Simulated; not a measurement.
# YAlAu: the cost of one run

Program: an electronic-structure code. Level of theory: DFT PBE, scalar-relativistic, plane waves, PAW. These are calculated values, not measurements.

**1. The system as given**

It takes space group Pnma (No. 62, orthorhombic). Conventional cell: a = 7.181 Å, b = 4.459 Å, c = 7.760 Å, α = 90.00°, β = 90.00°, γ = 90.00°. Y (site symmetry m) has 6 Au at 3.04 to 3.42 Å and 6 Al at 3.11 to 3.32 Å as nearest neighbours. Around Al (site symmetry m) lie 4 Au at 2.61 to 2.80 Å. Around Au (site symmetry m) lie 4 Al at 2.61 to 2.80 Å.

Coordinates:

```
Y Al Au
1.0
     7.18064    0.00000    0.00000
     0.00000    4.45939    0.00000
     0.00000    0.00000    7.75991
Y Al Au
4 4 4
Direct
  0.50681 0.25000 0.70080
  0.00681 0.25000 0.79920
  0.49319 0.75000 0.29920
  0.99319 0.75000 0.20080
  0.67721 0.25000 0.07861
  0.17721 0.25000 0.42139
  0.32279 0.75000 0.92139
  0.82279 0.75000 0.57861
  0.78775 0.25000 0.40738
  0.28775 0.25000 0.09262
  0.21225 0.75000 0.59262
  0.71225 0.75000 0.90738
```

(A quick probe on a coarse mesh, which set the mesh and smearing, is not shown.)

**3. Full relaxation**

File input.yaml:

```yaml
crystal:
  lattice:
    - [7.18064298, 0.0, 0.0]
    - [0.0, 4.45938904, 0.0]
    - [0.0, 0.0, 7.7599145]
  atoms:
    - { symbol: "Y", position: [0.50681487, 0.25, 0.7007967] }
    - { symbol: "Y", position: [0.00681486, 0.25, 0.7992033] }
    - { symbol: "Y", position: [0.49318513, 0.75, 0.29920331] }
    - { symbol: "Y", position: [0.99318514, 0.75, 0.20079669] }
    - { symbol: Al, position: [0.6772079, 0.25, 0.07860638] }
    - { symbol: Al, position: [0.1772079, 0.25, 0.42139362] }
    - { symbol: Al, position: [0.3227921, 0.75, 0.92139362] }
    - { symbol: Al, position: [0.8227921, 0.75, 0.57860638] }
    - { symbol: Au, position: [0.7877457, 0.25, 0.40738177] }
    - { symbol: Au, position: [0.2877457, 0.25, 0.09261823] }
    - { symbol: Au, position: [0.2122543, 0.75, 0.59261823] }
    - { symbol: Au, position: [0.7122543, 0.75, 0.90738178] }
basis:
  ecutwfc: 420
kpoints:
  mp_grid: { grid: [6, 8, 6] }
hamiltonian:
  xc: pbe
scf:
  occupations: { method: gaussian, width: 0.1 }
output:
  forces: true
  stress: true
  eigenvalues: true
  write_density: true
  write_potential: true
  elf: true
  volumetric_format: npy
relax:
  adjacent_minimum: "off"
  f_tol: 0.01
  max_steps: 80
  cell: { stress_tol: 0.05 }
```

Started as:

```console
> dft run input.yaml --threads 1 --pin off --max-ram 2560MiB --backend cpu --events-out ev --progress --plain --runs-dir out
```

What time and memory should one allow on 1 thread of Arm Neoverse V2, shared host?

About 12 min, with a peak of 1.2 GiB.
